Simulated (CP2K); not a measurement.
# ZrO2 (zirconia): PBE/DZVP-MOLOPT-SR-GTH (core potential)

What is the energy change on altering one bond length of ZrO2 (zirconia) at PBE/DZVP-MOLOPT-SR-GTH (core potential)? 

Program for the calculation: CP2K 2026.2.

1 further run of the same task is left out (set aside as unsound or not needed).

## (1) The structure to begin with

ZrO2: 3 atoms, total charge 0, spin state singlet. SMILES: `[O]=[Zr]=[O]`. The shape is that of a PBE0-D4/def2-TZVP optimisation.

Bond lengths: O1–Zr2 1.761 Å, Zr2–O3 1.761 Å. Angles: O1–Zr2–O3 107.9°.

## (2) The energy at PBE/DZVP-MOLOPT-SR-GTH (core potential)

molecule.xyz

```xyz
3

O      0.654500     1.252500     0.388400
Zr     0.348500    -0.481700     0.351800
O     -1.003000    -0.770800    -0.740100
```

gas.inp

```
&FORCE_EVAL
  METHOD QS
  &DFT
    BASIS_SET_FILE_NAME BASIS_MOLOPT
    POTENTIAL_FILE_NAME GTH_POTENTIALS
    CHARGE 0
    MULTIPLICITY 1
    &QS
      METHOD GPW
      EPS_DEFAULT 1.0E-10
    &END QS
    # real-space grids
    &MGRID
      CUTOFF 400
      REL_CUTOFF 50
      NGRIDS 4
    &END MGRID
    &POISSON
      PERIODIC NONE
      POISSON_SOLVER MULTIPOLE
    &END POISSON
    # SCF settings
    &SCF
      SCF_GUESS ATOMIC
      EPS_SCF 1.0E-06
      MAX_SCF 50
      &OT ON
        MINIMIZER DIIS
        PRECONDITIONER FULL_ALL
      &END OT
      &OUTER_SCF
        EPS_SCF 1.0E-06
        MAX_SCF 8
      &END OUTER_SCF
    &END SCF
    # exchange and correlation
    &XC
      &XC_FUNCTIONAL PBE
      &END XC_FUNCTIONAL
    &END XC
    &PRINT
      &MOMENTS
        PERIODIC F
        REFERENCE COM
        MAX_MOMENT 1
      &END MOMENTS
      &MO_CUBES
        NLUMO 5
        NHOMO -1
        WRITE_CUBE F
      &END MO_CUBES
      &HIRSHFELD OFF
      &END HIRSHFELD
    &END PRINT
  &END DFT
  # atoms, cell and kinds
  &SUBSYS
    # vacuum box
    &CELL
      ABC [angstrom] 8.7 9 8.1
      PERIODIC NONE
    &END CELL
    &TOPOLOGY
      COORD_FILE_NAME molecule.xyz
      COORD_FILE_FORMAT XYZ
      &CENTER_COORDINATES
      &END CENTER_COORDINATES
    &END TOPOLOGY
    &KIND O
      BASIS_SET DZVP-MOLOPT-SR-GTH-q6
      POTENTIAL GTH-PBE-q6
    &END KIND
    &KIND Zr
      BASIS_SET DZVP-MOLOPT-SR-GTH-q12
      POTENTIAL GTH-PBE-q12
    &END KIND
  &END SUBSYS
&END FORCE_EVAL

&GLOBAL
  PROJECT gas
  RUN_TYPE ENERGY
  PRINT_LEVEL MEDIUM
&END GLOBAL
```

The run is started by

```
$ OMP_NUM_THREADS=1 cp2k.psmp gas.inp > gas.out
```

Log:

```text
CP2K| version string:                                       CP2K version 2026.2
[...]
 GLOBAL| Method name                                                        CP2K
[...]
 GLOBAL| Run type                                                         ENERGY
[...]
 DFT| Spin restricted Kohn-Sham (RKS) calculation                            RKS
 DFT| Multiplicity                                                             1
[...]
 DFT| Charge                                                                   0
[...]
 FUNCTIONAL| PBE:
 QS| Method:                                                                 GPW
[...]
 QS| Density cutoff [a.u.]:                                                200.0
[...]
 QS| Relative density cutoff [a.u.]:                                        25.0
[...]
                             - Atoms:                                          3
[...]
                             - Spherical basis functions:                     52
[...]
 Number of electrons:                                                         24
[...]
     1 OT DIIS     0.15E+00    0.9     0.29396927       -76.4994931874 -7.65E+01
[...]
     6 OT DIIS     0.15E+00    0.9     0.00000056       -79.1661894354 -1.07E-09
  *** SCF run converged in     6 steps ***
[...]
  Overlap energy of the core charge distribution:               0.00000001442887
  Self energy of the core charge distribution:               -169.48145674403702
  Core Hamiltonian energy:                                     43.02921900512122
  Hartree energy:                                              60.27203934032520
  Exchange-correlation energy:                                -12.98599105119967
  Total energy:                                               -79.16618943536139
[...]
                     Mulliken Population Analysis
 #  Atom  Element  Kind  Atomic population                           Net charge
       1     O        1          6.432348                             -0.432348
       2     Zr       2         11.134560                              0.865440
       3     O        1          6.433093                             -0.433093
 # Total charge                             24.000000                 -0.000000
[...]
  Dipole moment [Debye]
    X=  0.3687964E+01 Y= -0.5115990E+01 Z=  0.3752039E+01  Total=      7.3384080
[...]
 HOMO - LUMO gap [eV] :    1.867136
 ENERGY| Total FORCE_EVAL ( QS ) energy [hartree]            -79.166189435361389
[...]
```

Wall time 54 s (1 thread of Intel Xeon Platinum 8375C at 2.90GHz (Ice Lake), shared host); peak memory 0.63 GiB.

## (3) The distorted shape

run.inp

```
&GLOBAL
 PROJECT_NAME run
 RUN_TYPE ENERGY
 PRINT_LEVEL MEDIUM
&END GLOBAL
&FORCE_EVAL
 METHOD QS
 &DFT
  BASIS_SET_FILE_NAME BASIS_MOLOPT
  POTENTIAL_FILE_NAME GTH_POTENTIALS
  CHARGE 0
  MULTIPLICITY 1
  &QS
   METHOD GPW
   EPS_DEFAULT 1.0E-10
  &END QS
  &MGRID
   CUTOFF 400
   REL_CUTOFF 50
   NGRIDS 4
  &END MGRID
  # cluster boundary conditions
  &POISSON
   PERIODIC NONE
   POISSON_SOLVER MULTIPOLE
  &END POISSON
  # self-consistent field
  &SCF
   SCF_GUESS ATOMIC
   EPS_SCF 1.0E-06
   MAX_SCF 30
   &OT ON
    MINIMIZER DIIS
    PRECONDITIONER FULL_SINGLE_INVERSE
   &END OT
   &OUTER_SCF
    EPS_SCF 1.0E-06
    MAX_SCF 10
   &END OUTER_SCF
  &END SCF
  &XC
   &XC_FUNCTIONAL PBE
   &END XC_FUNCTIONAL
  &END XC
  # extra output
  &PRINT
   &MOMENTS
    PERIODIC F
    REFERENCE COM
    MAX_MOMENT 1
   &END MOMENTS
   &MO_CUBES
    NLUMO 1
    NHOMO -1
    WRITE_CUBE F
   &END MO_CUBES
   &HIRSHFELD OFF
   &END HIRSHFELD
  &END PRINT
 &END DFT
 # atoms, cell and kinds
 &SUBSYS
  # box in angstrom
  &CELL
   ABC [angstrom] 8.7 9.3 8.1
   PERIODIC NONE
  &END CELL
  &COORD
   UNIT bohr
   O      1.3235717     2.8585018     0.7443461
   Zr     0.6585696    -0.9102811     0.6648057
   O     -1.8953953    -1.4566009    -1.3985863
  &END COORD
  &TOPOLOGY
   &CENTER_COORDINATES
   &END CENTER_COORDINATES
  &END TOPOLOGY
  &KIND O
   BASIS_SET DZVP-MOLOPT-SR-GTH-q6
   POTENTIAL GTH-PBE-q6
  &END KIND
  &KIND Zr
   BASIS_SET DZVP-MOLOPT-SR-GTH-q12
   POTENTIAL GTH-PBE-q12
  &END KIND
 &END SUBSYS
&END FORCE_EVAL
```

The run is started by

```
$ OMP_NUM_THREADS=1 cp2k.psmp run.inp > run.out
```

Log:

```text
CP2K| version string:                                       CP2K version 2026.2
[...]
 GLOBAL| Method name                                                        CP2K
[...]
 GLOBAL| Run type                                                         ENERGY
[...]
 DFT| Spin restricted Kohn-Sham (RKS) calculation                            RKS
 DFT| Multiplicity                                                             1
[...]
 DFT| Charge                                                                   0
[...]
 FUNCTIONAL| PBE:
 QS| Method:                                                                 GPW
[...]
 QS| Density cutoff [a.u.]:                                                200.0
[...]
 QS| Relative density cutoff [a.u.]:                                        25.0
[...]
                             - Atoms:                                          3
[...]
                             - Spherical basis functions:                     52
[...]
 Number of electrons:                                                         24
[...]
     1 OT DIIS     0.80E-01    0.9     0.25005832       -76.6115595400 -7.66E+01
[...]
    10 OT DIIS     0.80E-01    0.9     0.00000087       -79.1367343357 -2.19E-11
  *** SCF run converged in    10 steps ***
[...]
  Overlap energy of the core charge distribution:               0.00000000722504
  Self energy of the core charge distribution:               -169.48145674403702
  Core Hamiltonian energy:                                     42.53758665009032
  Hartree energy:                                              60.65977992486449
  Exchange-correlation energy:                                -12.85264417380317
  Total energy:                                               -79.13673433566034
[...]
                     Mulliken Population Analysis
 #  Atom  Element  Kind  Atomic population                           Net charge
       1     O        1          6.541254                             -0.541254
       2     Zr       2         11.066039                              0.933961
       3     O        1          6.392707                             -0.392707
 # Total charge                             24.000000                  0.000000
[...]
  Dipole moment [Debye]
    X=  0.3087579E+01 Y= -0.6385395E+01 Z=  0.3413188E+01  Total=      7.8712300
[...]
 HOMO - LUMO gap [eV] :    1.191667
 ENERGY| Total FORCE_EVAL ( QS ) energy [hartree]            -79.136734335660336
[...]
```

Run time: 67 s. Hardware: 1 thread of Intel Xeon Platinum 8375C at 2.90GHz (Ice Lake), shared host; peak memory 0.63 GiB.

## (4) What came out

Level: PBE/DZVP-MOLOPT-SR-GTH (core potential).

```
                                                          quantity         value
                                         first shape: total energy  -79.16619 Eh
                                        first shape: dipole moment        7.34 D
                                          first shape: HOMO energy      -5.18 eV
                                          first shape: LUMO energy      -3.32 eV
                                        first shape: HOMO–LUMO gap       1.87 eV
                                     distorted shape: total energy  -79.13673 Eh
                                    distorted shape: dipole moment        7.87 D
                                      distorted shape: HOMO energy      -4.91 eV
                                      distorted shape: LUMO energy      -3.72 eV
                                    distorted shape: HOMO–LUMO gap       1.19 eV
energy change with the O1–Zr2 bond stretched from 1.761 to 2.026 Å      0.802 eV
```

What this shows: With the O1–Zr2 bond stretched from 1.761 to 2.026 Å the energy rises by 0.80 eV (77.3 kJ/mol). The first shape isn't relaxed at this level, so the change isn't measured from a minimum.
